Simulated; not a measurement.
# KH: a closer look at a trial structure, part 2 of 4

This session takes a relaxed cell of KH and sets out to see whether it has a gap, which orbitals make up the states near it and how charge is shared, tighten the relaxation, test it by its phonons, locate the band edges and the effective masses and repeat the electronic structure at other levels of theory.

DFT PBE, scalar-relativistic, plane waves, PAW. Earlier steps stand in the parts before.

## (5) Relaxing to 0.001 eV/Å, on the response runs' mesh and smearing

Input file input.yaml:

```yaml
crystal:
  lattice:
    - [4.4619075929, 0.0, 0.0]
    - [-2.2309537965, 3.8641253248, 0.0]
    - [0.0, 0.0, 23.8]
  atoms:
    - { symbol: K, position: [0.6666666667, 0.3333333333, 0.2941176471] }
    - { symbol: H, position: [0.0, 0.0, 0.2941176471] }
  periodic: [true, true, false]
basis:
  ecutwfc: 420
kpoints:
  mp_grid: { grid: [6, 6, 1] }
hamiltonian:
  xc: pbe
scf:
  occupations: { method: fixed }
output:
  forces: true
  stress: true
  eigenvalues: true
  write_density: true
  write_potential: true
  elf: true
  volumetric_format: npy
relax:
  adjacent_minimum: "off"
  f_tol: 0.001
  max_steps: 60
  cell: { stress_2d_tol: 0.005 }
```

The run is started by

```sh
$ dft run input.yaml --threads 1 --pin off --max-ram 2048MiB --backend cpu --events-out ev --progress --plain --runs-dir out
```

The log of the run:

```text
Warning: RAYON_NUM_THREADS=1 ignored (pool sized by the plan → 1); use --threads N
Engine: dft, aarch64-unknown-linux-gnu
Pseudopotentials: kind: paw
Pseudopotential: K, paw, valence charge 9, recommended cutoff 420 eV (normal), K.paw
Pseudopotential: H, paw, valence charge 1, recommended cutoff 420 eV (normal), H.paw
Functional definition: PBE
  parameter kappa = 0.804
  parameter beta = 0.06672455060314922
  exchange = pbe_x(kappa = kappa, mu = beta*pi^2/3)
  correlation = pbe_c(beta = beta)
Crystal: 2 atoms, lattice volume = 410.345 Å³
Basis set: ecut = 420 eV, 8089 PW (Γ), exchange–correlation on 60×60×320 points (8 copies of the dense FFT grid, shifted against one another)
Bands: 9, of which v1, the nominal top of the filled ones, is band 5 counted from 1 (4 counted from 0)
Symmetry: 12 space group operations
Space group: P-6m2 (ITA 187), of the structure as read, at distance tolerance 7.4e-5 Å
k-points: 7 of 36 (time reversal used)
Non-local potential: K, projectors of the file, l = 0: 3, l = 1: 2, l = 2: 2
Non-local potential: H, projectors of the file, l = 0: 2, l = 1: 1
PAW form: soft (Blöchl's): semilocal exchange-correlation on the pseudo side does not see the compensation charge
PAW one-centre angular grid: K, 110 points (default); XC on 64 Gauss nodes
PAW one-centre angular grid: H, 110 points (default); XC on 64 Gauss nodes
Initial density: superposition of atomic densities (neutral atoms: chi_scale 0, normalization atom), corrected by the library's trained network
Initial wavefunctions: pseudopotential atomic-orbital guess
Functional: x = pbe(κ = 0.804, μ = 0.2195149727645171), c = pbe(β = 0.06672455060314922)
SCF iter   1: F=—  HF=-1553.736945 eV  |F-HF|=—  |Δ(HF+E_count)|=         —  Δρ=4.74e-4  dr2=1.29e-3  ethr=1.77e-3  ⟨swp⟩=5.7  Hψ=400  notcnv=0  defer=9
preconditioner: auto → none  [insulator: Δε(μ)=3.077 eV  Ē_g=4.976 eV  n_scr=10 (ndim 8)  ℏωp=2.6 eV  f_vac=0.800  ε∞_Penn≈1.3]
SCF iter   2: F=—  HF=-1553.738866 eV  |F-HF|=—  |Δ(HF+E_count)|=   1.92e-3  Δρ=2.21e-4  dr2=1.39e-4  ethr=1.29e-5  ⟨swp⟩=3.7  Hψ=194  notcnv=0  defer=14
SCF iter   3: F=—  HF=-1553.739744 eV  |F-HF|=—  |Δ(HF+E_count)|=   8.78e-4  Δρ=7.46e-5  dr2=1.59e-5  ethr=1.39e-6  ⟨swp⟩=3.0  Hψ=96  notcnv=0  defer=14
SCF iter   4: F=—  HF=-1553.739983 eV  |F-HF|=—  |Δ(HF+E_count)|=   2.38e-4  Δρ=6.51e-6  dr2=1.92e-7  ethr=1.59e-7  ⟨swp⟩=4.4  Hψ=123  notcnv=0  defer=14
iter 5 did not close the SCF: its close was put off for the readings that it lacked (scf_convergence_deferred on its scf_iter line)
SCF iter   5: F=-1553.739983 eV  HF=-1553.739983 eV  |F-HF|=1.31e-8  |Δ(HF+E_count)|=   5.19e-7  Δρ=1.00e-6  dr2=4.37e-9  ethr=1.92e-9  ⟨swp⟩=2.3  Hψ=79  notcnv=0  defer=14
iter 6 did not close the SCF: its close was put off until two iterations running show no level that it waits for move by more than its bar (scf_convergence_deferred on its scf_iter line)
SCF iter   6: F=-1553.739983 eV  HF=-1553.739983 eV  |F-HF|=1.80e-10  |Δ(HF+E_count)|=   1.50e-8  Δρ=1.95e-7  dr2=2.50e-10  ethr=4.37e-11  ⟨swp⟩=14.4  Hψ=573  notcnv=0
iter 7 did not close the SCF: its close was put off until two iterations running show no level that it waits for move by more than its bar (scf_convergence_deferred on its scf_iter line)
SCF iter   7: F=-1553.739983 eV  HF=-1553.739983 eV  |F-HF|=5.23e-12  |Δ(HF+E_count)|=  2.60e-10  Δρ=4.20e-8  dr2=9.42e-12  ethr=2.50e-12  ⟨swp⟩=5.4  Hψ=310  notcnv=0
SCF iter   8: F=-1553.739983 eV  HF=-1553.739983 eV  |F-HF|=1.59e-12  |Δ(HF+E_count)|=  1.00e-11  Δρ=4.94e-9  dr2=2.05e-13  ethr=1.00e-12  ⟨swp⟩=4.9  Hψ=281  notcnv=0
SCF 1 converged in 8 iterations: F = -1553.739983 eV  dr2 = 2.05e-13
relax step   1: F+E_penalty+E_count = -1553.73998330 eV  Δ(F+E_penalty+E_count) = +0.000e0 eV  max|allowed force component| = 2.776e-17 eV/Å  Δτ_max = 0.0000 Å  P = +0.003 N/m  Ω = 410.345 Å³  fix = [c, alpha, beta]  reactions: c +0.000 N/m  (8 SCF iters, dr2 threshold 1.00e-7 eV, accepted)
Initial density: handed on by an earlier stage of this run
Initial wavefunctions: pseudopotential atomic-orbital guess (no wavefunctions were taken with the density)
iter 1 solved again at ethr=5.29e-8 eV; its pass at ethr=3.10e-3 eV (dr2=5.29e-6 eV) is discarded
SCF iter   1: F=—  HF=-1553.739964 eV  |F-HF|=—  |Δ(HF+E_count)|=         —  Δρ=4.86e-7  dr2=6.69e-10  ethr=5.29e-8  ⟨swp⟩=4.4  Hψ=636  notcnv=0  defer=13
eigensolver tolerance schedule: the retry pair's looser diagonalisation over-reported the residual by 7906.73 of it (diagonalisation noise at 0.16 of the residual, at the tolerance the schedule requests for it); recorded, not acted on — ethr = c·dr2/N_el stays at c = 1.0e-1
preconditioner: auto → none  [insulator: Δε(μ)=2.993 eV  Ē_g=4.953 eV  n_scr=10 (ndim 8)  ℏωp=2.6 eV  f_vac=0.809  ε∞_Penn≈1.3]
SCF iter   2: F=—  HF=-1553.739983 eV  |F-HF|=—  |Δ(HF+E_count)|=   1.93e-5  Δρ=2.64e-7  dr2=2.31e-10  ethr=6.69e-12  ⟨swp⟩=3.4  Hψ=133  notcnv=0  defer=12
SCF iter   3: F=—  HF=-1553.739983 eV  |F-HF|=—  |Δ(HF+E_count)|=  1.10e-10  Δρ=1.63e-7  dr2=8.36e-11  ethr=2.31e-12  ⟨swp⟩=1.9  Hψ=87  notcnv=0  defer=12
SCF iter   4: F=—  HF=-1553.739983 eV  |F-HF|=—  |Δ(HF+E_count)|=  5.28e-11  Δρ=1.10e-7  dr2=3.58e-11  ethr=8.36e-13 (applied; sched 1.00e-12)  ⟨swp⟩=1.1  Hψ=67  notcnv=0  defer=12
SCF iter   5: F=—  HF=-1553.739983 eV  |F-HF|=—  |Δ(HF+E_count)|=  8.91e-11  Δρ=7.56e-8  dr2=1.66e-11  ethr=3.58e-13 (applied; sched 1.00e-12)  ⟨swp⟩=1.0  Hψ=63  notcnv=0  defer=12
SCF iter   6: F=—  HF=-1553.739983 eV  |F-HF|=—  |Δ(HF+E_count)|=  1.32e-11  Δρ=5.34e-8  dr2=8.28e-12  ethr=1.66e-13 (applied; sched 1.00e-12)  ⟨swp⟩=1.0  Hψ=63  notcnv=0  defer=12
SCF iter   7: F=—  HF=-1553.739983 eV  |F-HF|=—  |Δ(HF+E_count)|=  1.09e-11  Δρ=3.28e-8  dr2=3.10e-12  ethr=8.28e-14 (applied; sched 1.00e-12)  ⟨swp⟩=1.3  Hψ=65  notcnv=0  defer=12
SCF iter   8: F=—  HF=-1553.739983 eV  |F-HF|=—  |Δ(HF+E_count)|=  4.77e-12  Δρ=1.87e-8  dr2=1.01e-12  ethr=3.10e-14 (applied; sched 1.00e-12)  ⟨swp⟩=2.0  Hψ=79  notcnv=0  defer=12
SCF iter   9: F=-1553.739983 eV  HF=-1553.739983 eV  |F-HF|=2.27e-13  |Δ(HF+E_count)|=  1.14e-12  Δρ=6.64e-9  dr2=1.26e-13  ethr=1.00e-12  ⟨swp⟩=11.7  Hψ=435  notcnv=0
SCF 2 converged in 9 iterations: F = -1553.739983 eV  dr2 = 1.26e-13
relax step   2: F+E_penalty+E_count = -1553.73998330 eV  Δ(F+E_penalty+E_count) = -1.137e-12 eV  max|allowed force component| = 1.843e-17 eV/Å  Δτ_max = 0.0000 Å  P = +0.003 N/m  Ω = 410.345 Å³  fix = [c, alpha, beta]  reactions: c +0.000 N/m  stress off target by 3.36e-3 N/m on what of the cell is left free  SCF on the basis re-selected at this cell (its energy is not comparable with the rows above)  (9 SCF iters)
basis re-selected at this cell: Δ(F+E_penalty+E_count) = -1.137e-12 eV, ΔP = +0.000 N/m vs the last step (what re-selecting the basis moved, of the pressure what is left beyond the Pulay correction that the steps carried, after the strain that the cell walked since its last selection, with what the two solves' SCF thresholds leave and, on support functions, any second-order correction that the steps lacked; it is no measure of the basis error at this ecutwfc). This SCF's stress stands 3.36e-3 N/m from its target on what of the cell is left free (relax.cell.stress_2d_tol is 5.00e-3 N/m) and its largest allowed force component is 1.84e-17 eV/Å (relax.f_tol is 1.00e-3 eV/Å): within both
SCF converged after 9 iterations
Free energy (F): -1553.739983 eV
Harris-Foulkes:  -1553.739983 eV  (|F-HF|=2.27e-13)
Internal energy: -1553.739983 eV  (E = F + TS)
E sigma→0 (E₀):  -1553.739983 eV
Fermi energy:    -3.837868 eV
--- Per-component energies (eV) ---
  E_band       = -175.588712
  E_kinetic    = 266.618198
  E_local      = -3483.546593  (includes V_loc(G=0)·N_el)
  E_nonlocal   = 14.053377
  E_hartree    = 1616.320744
  E_xc         = -143.767654
  E_vxc        = -175.939751  (∫ρ·V_xc dr)
  E_paw        = -782.274217  (= ΣΔE_a)
  E_vpaw       = -29.414302  (= ΣTr[D̂ρ^β])
  E_aug_tail   = -0.001115  (compensation charges beyond the density's cutoff)
  E_ewald      = 958.857277
  E_smearing   = -0.000000  (= −TS)
  E_closure    = -0.000000  (closes the sum)
  Σ components = -1553.739983   (vs F -1553.739983, Δ=0.00e0)
--- Forces (eV/Å), atoms counted from 1 ---
  atom   1  K      0.00000000     0.00000000     0.00000000
  atom   2  H      0.00000000    -0.00000000     0.00000000
  max |Σ_I F_I| component: 3.72e-17 eV/Å
--- 2D stress c σ (N/m, compression-positive) ---
        0.003360      -0.000000       0.000000
       -0.000000       0.003360       0.000000
        0.000000       0.000000       0.000000
  P = ½ c Tr σ = 0.0034 N/m
--- Band table (eV; the first three rows and the last of 7) ---
  k-point 0: bands = ["-33.2786", "-16.9066", "-16.6733", "-16.6733", "-4.8427", "-0.8448 (-0.8455°)", "-0.5203 (-0.5227°)", "0.4682", "0.5174"]
  k-point 1: bands = ["-33.2772", "-16.9035", "-16.7006", "-16.6788", "-4.6340", "-0.6052 (-0.6057°)", "-0.3378 (-0.3391°)", "0.7288", "0.7310"]
  k-point 2: bands = ["-33.2742", "-16.8974", "-16.7543", "-16.6899", "-4.1827", "-0.0179 (-0.0179°)", "0.0880 (0.0878°)", "1.2008", "1.4991"]
  k-point 6: bands = ["-33.2720", "-16.8929", "-16.7573", "-16.7354", "-3.8379", "0.7568", "1.2871", "1.4732", "1.8222"]
  ° read free of the cell's end (the report's vacuum.weakly_bound_levels)
--- Relaxed structure (1 steps of the walk, 1 accepted, 1 SCFs on fresh bases) ---
  F+E_penalty+E_count = -1553.73998330 eV   max|allowed force component| = 1.843e-17 eV/Å   (the final SCF, on the basis selected at the relaxed cell)
  cell:  # Å, volume = 410.3446 Å³
    - [4.46190759290573, 2.8867620667307977e-11, 0.0]
    - [-2.230953796477865, 3.8641253247806038, 0.0]
    - [0.0, 0.0, 23.8]
  atoms:
    - { symbol: K, position: [0.6666666666666666, 0.3333333333333333, 0.29411764710000005] }
    - { symbol: H, position: [-2.7755575615628914e-17, 4.484155085839415e-44, 0.29411764710000005] }
```

Run time: 8.4 s. Hardware: 1 thread of Arm Neoverse V2, shared host; peak memory 0.42 GiB.

Step by step:

```
step  energy from step 1 (eV/cell)  largest force component (eV/Å)  area (Å²)
   1                        0.0000                          0.0000     17.241
   2                        0.0000                          0.0000     17.241
```

Step 1 is the start. The plane-wave basis is chosen anew at step 2, where the geometry repeats and the energy can jump.

```
                                                before           after
                                 a (Å)           4.462           4.462
                                 b (Å)           4.462           4.462
                                 γ (°)           120.0           120.0
                        area (Å²/atom)            8.62            8.62
thickness between outermost nuclei (Å)            0.00            0.00
                 shortest distance (Å)           2.576           2.576
                           layer group  p-6m2 (No. 78)  p-6m2 (No. 78)
```

Density in a lattice plane of the grid's cell (edges 4.46 and 4.46 Å, at 0.294 of the third edge), which holds K and H.

Values in e/Å³, 12 rows by 12 columns:
```
0.69 0.29 0.11 0.05 0.03 0.02 0.02 0.03 0.05 0.11 0.28 0.67
0.22 0.11 0.05 0.02 0.01 0.01 0.01 0.02 0.05 0.11 0.21 0.29
0.09 0.05 0.02 0.01 0.01 0.01 0.01 0.02 0.05 0.08 0.12 0.12
0.06 0.03 0.01 0.01 0.01 0.01 0.01 0.03 0.06 0.11 0.14 0.11
0.08 0.02 0.01 0.01 0.01 0.01 0.02 0.09 0.27 0.50 0.48 0.24
0.09 0.02 0.01 0.01 0.01 0.02 0.11 0.54 1.52 2.09 1.46 0.47
0.08 0.03 0.02 0.02 0.03 0.09 0.54 2.17 3.75 3.80 2.13 0.47
0.06 0.05 0.05 0.05 0.06 0.27 1.52 3.75 4.17 3.78 1.50 0.25
0.09 0.11 0.11 0.08 0.11 0.50 2.09 3.80 3.78 2.15 0.51 0.11
0.22 0.28 0.21 0.12 0.14 0.48 1.46 2.13 1.50 0.51 0.14 0.12
0.69 0.67 0.29 0.12 0.11 0.24 0.47 0.47 0.25 0.11 0.12 0.29
1.74 0.69 0.22 0.09 0.06 0.08 0.09 0.08 0.06 0.09 0.22 0.69
```
Columns run along the first of these edges and rows up along the second, over one cell in 12 and 12 even steps from the bottom left corner. Atoms in the plane (fractional): K at (0.67, 0.33), H at (1.00, 1.00).

ELF in the same plane.

Ten even steps from '0' (0.01) to '9' (1.00):
```
999997310000000014899999
999997300000000148999999
999986200000001479999999
888763100000013578888888
333321000000012233334443
000000000000000000000000
000000000000000000011100
000000000000000123444431
200000000000023567777764
200000000001257888888875
200001100002578888888875
000134200025788877788873
002576300136888656788751
026997310157887667888620
379998310258887778875201
899998310268888888752014
999998410257888886420269
999998410246787753102699
999998310134555310137999
999998310012221001389999
```
Columns run along the first of these edges and rows up along the second, over one cell in 24 and 20 even steps from the bottom left corner. Atoms in the plane (fractional): K at (0.67, 0.33), H at (1.00, 1.00).

Both are smooth fields of the valence electrons: close to the nuclei they are not physical.

The highest ELF values outside the cores: 1.00 beside H, off the lines to its neighbours, 1.4 Å from H; 1.00 at H.

## (6) Variant: xc_grid 4, occupations.method gaussian, occupations.width 0.1

Input file input.yaml:

```yaml
crystal:
  lattice:
    - [4.4619075929, 0.0, 0.0]
    - [-2.2309537965, 3.8641253248, 0.0]
    - [0.0, 0.0, 23.8]
  atoms:
    - { symbol: K, position: [0.6666666667, 0.3333333333, 0.2941176471] }
    - { symbol: H, position: [0.0, 0.0, 0.2941176471] }
  periodic: [true, true, false]
basis:
  ecutwfc: 420
  xc_grid: 4
kpoints:
  mp_grid: { grid: [6, 6, 1] }
hamiltonian:
  xc: pbe
scf:
  occupations: { method: gaussian, width: 0.1 }
output:
  forces: true
  eigenvalues: true
  stress: true
```

The run is started by

```sh
$ dft run input.yaml --threads 1 --pin off --max-ram 2048MiB --backend cpu --events-out ev --progress --plain --runs-dir out
```

The log of the run, shortened:

```text
Warning: RAYON_NUM_THREADS=1 ignored (pool sized by the plan → 1); use --threads N
[...]
[... 4 set-up lines as earlier in the session ...]
[...]
Crystal: 2 atoms, lattice volume = 410.345 Å³
[...]
  atom   2  H      0.00000000     0.00000000     0.00000000
[...]
--- 2D stress c σ (N/m, compression-positive) ---
        0.003357      -0.000000       0.000000
       -0.000000       0.003357       0.000000
        0.000000       0.000000       0.000000
  P = ½ c Tr σ = 0.0034 N/m
--- Band table (eV; the first three rows and the last of 7) ---
  k-point 0: bands = ["-33.2786", "-16.9066", "-16.6733", "-16.6733", "-4.8427", "-0.8448 (-0.8454°)", "-0.5203 (-0.5227°)", "0.4689", "0.5183"]
[...]
  ° read free of the cell's end (the report's vacuum.weakly_bound_levels)
```

Wall time 4.2 s (1 thread of Arm Neoverse V2, shared host); peak memory 0.72 GiB.

```
    run     ending       energy change  gap (eV)  force (eV/Å)  cycles   time
 step 5  converged                   0      2.99          0.00      17  8.4 s
variant  converged  0.0 meV/atom (σ→0)      2.99          0.00       6  4.2 s
```

Changing the numerical grids and smearing hardly moves the energy: 0.0 meV/atom.

[end of part 2 of 4]
